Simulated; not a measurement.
# The series with 85 electrons, At to Ts³²⁺

An exercise on one series of results from a longer session: the logs are not shown, and one member is left open.

Program: a radial shooting solver on a logarithmic mesh, Libxc functionals. Level of theory: scalar-relativistic Kohn-Sham, r2SCAN, spin-unpolarised, spherical densities, finite nucleus. These are calculated values, not measurements, unless marked.

## The atom as given

- electrons: 85
- ions: At, Fr²⁺, Ac⁴⁺, Pa⁶⁺, Np⁸⁺, Am¹⁰⁺, Bk¹²⁺, Es¹⁴⁺, Md¹⁶⁺, Lr¹⁸⁺, Db²⁰⁺, Bh²²⁺, Mt²⁴⁺, Rg²⁶⁺, Mc³⁰⁺, Ts³²⁺
- configuration: [Hg] 6p5

The outer shells:

[Hg] 6p5
```
[Hg] core
6p [↑↓][↑↓][↑ ]
```

Set-up of the first run:

The run's settings:

```text
Z 85
configuration [Hg] 6p5
relativity scalar-relativistic
functional r2scan,r2scan
spin unpolarised
nucleus finite rms 5.5391 fm
c 137.035999084
```

Steps of the session up to this table: At; Fr²⁺; Ac⁴⁺; Pa⁶⁺; Np⁸⁺; Am¹⁰⁺; Bk¹²⁺; Es¹⁴⁺; Md¹⁶⁺; Lr¹⁸⁺; Db²⁰⁺; Bh²²⁺; Mt²⁴⁺; Rg²⁶⁺; Mc³⁰⁺; Ts³²⁺.

One of the session's tables, all rows but one given; the rest of the session is left out.

```
  ion  E (hartree)  ε(5s) (eV)  ε(5p) (eV)  ε(5d) (eV)  ε(6s) (eV)
   At  -22862.6615     -189.81     -119.58     -40.620     -19.959
 Fr²⁺            ?           ?           ?           ?           ?
 Ac⁴⁺  -25691.5659     -301.88     -213.69     -116.52     -74.991
 Pa⁶⁺  -27186.9056     -369.57     -271.01     -164.15     -110.33
 Np⁸⁺  -28737.8057     -444.28     -334.32     -217.39     -150.28
Am¹⁰⁺  -30345.1369     -525.84     -403.35     -275.93     -194.67
Bk¹²⁺  -32012.7189     -614.27     -477.95     -339.62     -243.46
Es¹⁴⁺  -33740.2013     -709.53     -558.01     -408.31     -296.60
Md¹⁶⁺  -35530.2578     -811.73     -643.48     -481.94     -354.12
Lr¹⁸⁺  -37384.9815     -920.99     -734.33     -560.42     -416.06
Db²⁰⁺  -39307.5086     -1037.5     -830.53     -643.71     -482.49
Bh²²⁺  -41300.1359     -1161.5     -932.08     -731.78     -553.49
Mt²⁴⁺  -43365.1418     -1293.2     -1039.0     -824.60     -629.16
Rg²⁶⁺  -45506.6386     -1432.8     -1151.3     -922.14     -709.62
Mc³⁰⁺  -50033.8291     -1737.3     -1392.1     -1131.4     -885.53
Ts³²⁺  -52427.9434     -1903.0     -1520.7     -1243.0     -981.32
```

**Question.** Estimate the row for Fr²⁺.

As computed: E (hartree): -24250.3454; ε(5s) (eV): -241.62; ε(5p) (eV): -162.85; ε(5d) (eV): -74.979; ε(6s) (eV): -44.586. In the column «E (hartree)» it lies between Ac⁴⁺ (-25691.5659) and At (-22862.6615).

The configuration is held, so it need not be the ground state of every ion.

Run times: 16 timed runs behind this needed 0.13 to 0.16 s of wall time each (median 0.14 s), on one thread (processor not recorded).
